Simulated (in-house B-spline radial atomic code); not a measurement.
# Bk⁸⁴⁺: excited configurations in jj coupling

How much energy does it take to promote electrons of Bk⁸⁴⁺ to other shells? Each configuration is solved by itself and compared with the reference.

Method: Dirac-Hartree-Fock, average of configuration, Fermi nucleus, basis-set limit. Code: in-house B-spline radial atomic code version 1.

### 1 What is computed

| Item | Value |
| --- | --- |
| element | berkelium (Z = 97) |
| charge | +84 |
| electrons | 13 |
| configuration | 1s2 2s2 2p6 3s2 3p-1 |
| Hamiltonian | Dirac-Coulomb |
| nucleus | Fermi, rms radius 5.815 fm |

In configurations, a minus sign after the shell means j = l − 1/2 and a plus sign j = l + 1/2; the count of electrons follows.

Settings of the run:

```ini
Z = 97
electrons = 13.0
configuration = 1s2 2s2 2p6 3s2 3p-1
hamiltonian = dirac
method = hf
spin_polarised = False
nucleus = fermi
rms_radius = 5.815319278795736
mass_number = 247
atomic_mass = 247.070305889
speed_of_light = 137.035999084
```

The reference is known from an earlier run: -22101.139846 hartree in all. Up to eight levels, counted from the top:

```csv
orbital,occupation,energy (eV),<r> (bohr)
1s1/2,2,-141141.8,0.01259
2s1/2,2,-33614.7,0.05139
2p1/2,2,-32832.2,0.04131
2p3/2,4,-27690.0,0.05184
3s1/2,2,-13569.2,0.1268
3p1/2,1,-13330.8,0.1177
```

### 2 1s2 2s2 2p-2 2p+3 3s2 3p-1 5d-1

The settings differ from step 1 so:

```diff
@@ -2,3 +2,3 @@
 electrons = 13.0
-configuration = 1s2 2s2 2p6 3s2 3p-1
+configuration = 1s2 2s2 2p-2 2p+3 3s2 3p-1 5d-1
 hamiltonian = dirac
```

Main fields of the result record, rounded:

```text
status: converged
iterations: 7
energy [hartree]: {"total": -21234.9615794, "kinetic": 28942.3590158, "nuclear": -51314.823012, "coulomb": 1325.49385252, "exact_exchange": -187.991435704}
breit [hartree]: {"gaunt": 35.70817, "retardation": -2.874271, "frequency_dependence": -0.7066587}
qed [hartree]: {"self_energy": 41.54975, "uehling": -11.54824, "wichmann_kroll": 0.6498219}
recoil [hartree]: 0.03375728
total_with_corrections [hartree]: -21172.1492462
orbitals [hartree, bohr; first row names the columns]:
  - ["name", "occ", "eps", "<r>"]
  - ["1s1/2", 2.0, -5205.7444, 0.012588]
  - ["2s1/2", 2.0, -1247.2887, 0.051235]
  - ["2p1/2", 2.0, -1221.254, 0.041143]
  - ["2p3/2", 3.0, -1030.7502, 0.051601]
  - ["3s1/2", 2.0, -504.48649, 0.12605]
  - ["3p1/2", 1.0, -496.44707, 0.11679]
  - ["5d3/2", 1.0, -151.21427, 0.38483]
sum_r [bohr^k]: {"-1": 529.2427, "1": 1.11845, "2": 0.2420647}
energy_minus_base [hartree]: 866.178267
energy_minus_base_with_corrections [hartree]: 863.922758
```

Run time: 0.24 s. Hardware: 1 thread, shared host.

energy_minus_base is the energy less that of the reference run.

### 3 Configuration 1s2 2s2 2p-1 2p+4 3s2 3p-1 4s1

The settings differ from step 2 so:

```diff
@@ -2,3 +2,3 @@
 electrons = 13.0
-configuration = 1s2 2s2 2p-2 2p+3 3s2 3p-1 5d-1
+configuration = 1s2 2s2 2p-1 2p+4 3s2 3p-1 4s1
 hamiltonian = dirac
```

Results of the run:

```text
status: converged
iterations: 16
energy [hartree]: {"total": -21163.1950558, "kinetic": 28386.4540904, "nuclear": -50680.5102364, "coulomb": 1314.07911285, "exact_exchange": -183.218022562}
breit [hartree]: {"gaunt": 33.8671, "retardation": -2.907303, "frequency_dependence": -1.007333}
qed [hartree]: {"self_energy": 41.74526, "uehling": -11.49937, "wichmann_kroll": 0.6453401}
recoil [hartree]: 0.0353183
total_with_corrections [hartree]: -21102.3160425
orbitals [hartree, bohr; first row names the columns]:
  - ["name", "occ", "eps", "<r>"]
  - ["1s1/2", 2.0, -5210.5791, 0.012582]
  - ["2s1/2", 2.0, -1247.5233, 0.051184]
  - ["2p1/2", 1.0, -1151.1453, 0.038605]
  - ["2p3/2", 4.0, -1030.5404, 0.051538]
  - ["3s1/2", 2.0, -503.60503, 0.12598]
  - ["3p1/2", 1.0, -567.90316, 0.11914]
  - ["4s1/2", 1.0, -267.70917, 0.23703]
sum_r [bohr^k]: {"-1": 522.7033, "1": 0.9804259, "2": 0.1379753}
energy_minus_base [hartree]: 937.944791
energy_minus_base_with_corrections [hartree]: 933.755962
```

Wall time 0.38 s (1 thread, shared host).

### 4 1s2 2s2 2p6 3s1 3p+1 3d+1

The settings differ from step 3 so:

```diff
@@ -2,3 +2,3 @@
 electrons = 13.0
-configuration = 1s2 2s2 2p-1 2p+4 3s2 3p-1 4s1
+configuration = 1s2 2s2 2p6 3s1 3p+1 3d+1
 hamiltonian = dirac
```

Results of the run:

```text
status: converged
iterations: 7
energy [hartree]: {"total": -21966.785395, "kinetic": 29366.8223969, "nuclear": -52608.6930422, "coulomb": 1479.69402806, "exact_exchange": -204.60877777}
breit [hartree]: {"gaunt": 37.41636, "retardation": -3.257247, "frequency_dependence": -1.09228}
qed [hartree]: {"self_energy": 41.0773, "uehling": -11.2802, "wichmann_kroll": 0.6353997}
recoil [hartree]: 0.03382905
total_with_corrections [hartree]: -21903.2522365
orbitals [hartree, bohr; first row names the columns]:
  - ["name", "occ", "eps", "<r>"]
  - ["1s1/2", 2.0, -5189.7317, 0.01259]
  - ["2s1/2", 2.0, -1235.6527, 0.051402]
  - ["2p1/2", 2.0, -1206.835, 0.041295]
  - ["2p3/2", 4.0, -1018.4857, 0.051815]
  - ["3s1/2", 1.0, -499.1954, 0.12676]
  - ["3p3/2", 1.0, -437.86227, 0.13337]
  - ["3d5/2", 1.0, -416.26105, 0.11744]
sum_r [bohr^k]: {"-1": 542.5761, "1": 0.7954072, "2": 0.07923982}
energy_minus_base [hartree]: 134.354451
energy_minus_base_with_corrections [hartree]: 132.819768
```

Wall time 0.23 s (1 thread, shared host).

### 5 1s2 2s2 2p-1 2p+4 3s2 3p+1 6d-1

The settings differ from step 4 so:

```diff
@@ -2,3 +2,3 @@
 electrons = 13.0
-configuration = 1s2 2s2 2p6 3s1 3p+1 3d+1
+configuration = 1s2 2s2 2p-1 2p+4 3s2 3p+1 6d-1
 hamiltonian = dirac
```

Results of the run:

```text
status: converged
iterations: 7
energy [hartree]: {"total": -20947.2569555, "kinetic": 27941.6282708, "nuclear": -49974.8244544, "coulomb": 1268.72927226, "exact_exchange": -182.790044136}
breit [hartree]: {"gaunt": 33.26343, "retardation": -2.888551, "frequency_dependence": -1.108366}
qed [hartree]: {"self_energy": 41.46694, "uehling": -11.37434, "wichmann_kroll": 0.6382016}
recoil [hartree]: 0.03540453
total_with_corrections [hartree]: -20887.2242261
orbitals [hartree, bohr; first row names the columns]:
  - ["name", "occ", "eps", "<r>"]
  - ["1s1/2", 2.0, -5216.0257, 0.01258]
  - ["2s1/2", 2.0, -1251.274, 0.051162]
  - ["2p1/2", 1.0, -1226.4089, 0.041054]
  - ["2p3/2", 4.0, -1034.5241, 0.051501]
  - ["3s1/2", 2.0, -506.23877, 0.12588]
  - ["3p3/2", 1.0, -445.32722, 0.13214]
  - ["6d3/2", 1.0, -104.40828, 0.57378]
sum_r [bohr^k]: {"-1": 515.4258, "1": 1.332219, "2": 0.4509749}
energy_minus_base [hartree]: 1153.88289
energy_minus_base_with_corrections [hartree]: 1148.84778
```

Wall time 0.25 s (1 thread, shared host).

### 6 1s2 2s2 2p6 3s2 7f-1

The settings differ from step 5 so:

```diff
@@ -2,3 +2,3 @@
 electrons = 13.0
-configuration = 1s2 2s2 2p-1 2p+4 3s2 3p+1 6d-1
+configuration = 1s2 2s2 2p6 3s2 7f-1
 hamiltonian = dirac
```

Results of the run:

```text
status: converged
iterations: 7
energy [hartree]: {"total": -21686.1600276, "kinetic": 29241.2900064, "nuclear": -52119.9141808, "coulomb": 1401.66221144, "exact_exchange": -209.19806468}
breit [hartree]: {"gaunt": 37.13565, "retardation": -3.116473, "frequency_dependence": -1.000386}
qed [hartree]: {"self_energy": 41.70911, "uehling": -11.49412, "wichmann_kroll": 0.6465906}
recoil [hartree]: 0.03441737
total_with_corrections [hartree]: -21622.2452389
orbitals [hartree, bohr; first row names the columns]:
  - ["name", "occ", "eps", "<r>"]
  - ["1s1/2", 2.0, -5197.2198, 0.01259]
  - ["2s1/2", 2.0, -1243.2107, 0.051335]
  - ["2p1/2", 2.0, -1214.4365, 0.041274]
  - ["2p3/2", 4.0, -1025.4896, 0.051768]
  - ["3s1/2", 2.0, -503.55343, 0.12644]
  - ["7f5/2", 1.0, -74.896548, 0.77895]
sum_r [bohr^k]: {"-1": 537.5417, "1": 1.449306, "2": 0.7474832}
energy_minus_base [hartree]: 414.979819
energy_minus_base_with_corrections [hartree]: 413.826766
```

It took 0.22 s on 1 thread, shared host.

### 7 Configuration 1s2 2s2 2p6 3s2 3p+1

The settings differ from step 6 so:

```diff
@@ -2,3 +2,3 @@
 electrons = 13.0
-configuration = 1s2 2s2 2p6 3s2 7f-1
+configuration = 1s2 2s2 2p6 3s2 3p+1
 hamiltonian = dirac
```

Results of the run:

```text
status: converged
iterations: 7
energy [hartree]: {"total": -22049.6225556, "kinetic": 29632.3397241, "nuclear": -52955.6063502, "coulomb": 1486.13249197, "exact_exchange": -212.488421472}
breit [hartree]: {"gaunt": 37.83678, "retardation": -3.259663, "frequency_dependence": -1.074823}
qed [hartree]: {"self_energy": 41.81378, "uehling": -11.48978, "wichmann_kroll": 0.6464624}
recoil [hartree]: 0.03462708
total_with_corrections [hartree]: -21985.1151673
orbitals [hartree, bohr; first row names the columns]:
  - ["name", "occ", "eps", "<r>"]
  - ["1s1/2", 2.0, -5188.8611, 0.012591]
  - ["2s1/2", 2.0, -1236.2964, 0.051371]
  - ["2p1/2", 2.0, -1207.0915, 0.04131]
  - ["2p3/2", 4.0, -1018.7288, 0.051814]
  - ["3s1/2", 2.0, -499.09615, 0.12677]
  - ["3p3/2", 1.0, -438.37311, 0.13331]
sum_r [bohr^k]: {"-1": 546.1569, "1": 0.8046485, "2": 0.08186323}
energy_minus_base [hartree]: 51.5172908
energy_minus_base_with_corrections [hartree]: 50.9568373
```

It took 0.19 s on 1 thread, shared host.

Radial density 4πr²n(r) and radial functions P(r) = rR(r):

```csv
r (bohr),4πr²n,3s1/2,3p3/2
0.000905,26.77,0.6635,0.0132
0.00126,40.12,0.8030,0.0241
0.00175,58.21,0.9517,0.0435
0.00243,81.22,1.0966,0.0777
0.00337,107.4,1.2118,0.1367
0.00468,132.5,1.2554,0.2366
0.00650,148.7,1.1641,0.3990
0.00903,148.6,0.8614,0.6487
0.0126,133.1,0.2761,1.0052
0.0174,120.3,-0.5403,1.4227
0.0242,132.1,-1.4280,1.7994
0.0336,158.9,-1.9081,1.8550
0.0467,148.5,-1.3943,1.2213
0.0649,87.05,0.3188,-0.2743
0.0902,42.66,2.3794,-2.1080
0.125,32.75,3.1680,-3.0273
0.174,14.69,2.1412,-2.3063
0.242,1.858,0.7136,-0.9084
0.336,0.04469,0.0988,-0.1574
0.467,0.0001154,0.0041,-0.0089
```

On the record's full grid the radial density has clear maxima near r = 0.0077, 0.040 bohr.

### 8 Energies above the reference

| net move | configuration | energy above the reference (eV) | with Breit, QED, recoil (eV) | largest <r> (bohr) |
| --- | --- | --- | --- | --- |
| 3p1/2 → 3p3/2 | 1s2 2s2 2p6 3s2 3p+1 | 1401.86 | 1386.61 | 0.133 |
| 3p1/2, 3s → 3d5/2, 3p3/2 | 1s2 2s2 2p6 3s1 3p+1 3d+1 | 3655.97 | 3614.21 | 0.133 |
| 3p1/2 → 7f5/2 | 1s2 2s2 2p6 3s2 7f-1 | 11292.2 | 11260.8 | 0.779 |
| 2p3/2 → 5d3/2 | 1s2 2s2 2p-2 2p+3 3s2 3p-1 5d-1 | 23569.9 | 23508.5 | 0.385 |
| 2p1/2 → 4s | 1s2 2s2 2p-1 2p+4 3s2 3p-1 4s1 | 25522.8 | 25408.8 | 0.237 |
| 2p1/2, 3p1/2 → 3p3/2, 6d3/2 | 1s2 2s2 2p-1 2p+4 3s2 3p+1 6d-1 | 31398.8 | 31261.7 | 0.574 |

At the bottom stands 3p1/2 → 3p3/2 (1401.86 eV), at the top 2p1/2, 3p1/2 → 3p3/2, 6d3/2 (31398.8 eV). Koopmans' estimate of the ionisation threshold is 13330.8 eV; 3 configurations exceed it by over 2 % and could autoionise. Two partly filled shells share a symmetry and can mix in the average, which may lower the energy, for: 2p1/2 → 4s. These are averages over configurations, without correlation, not spectroscopic levels.
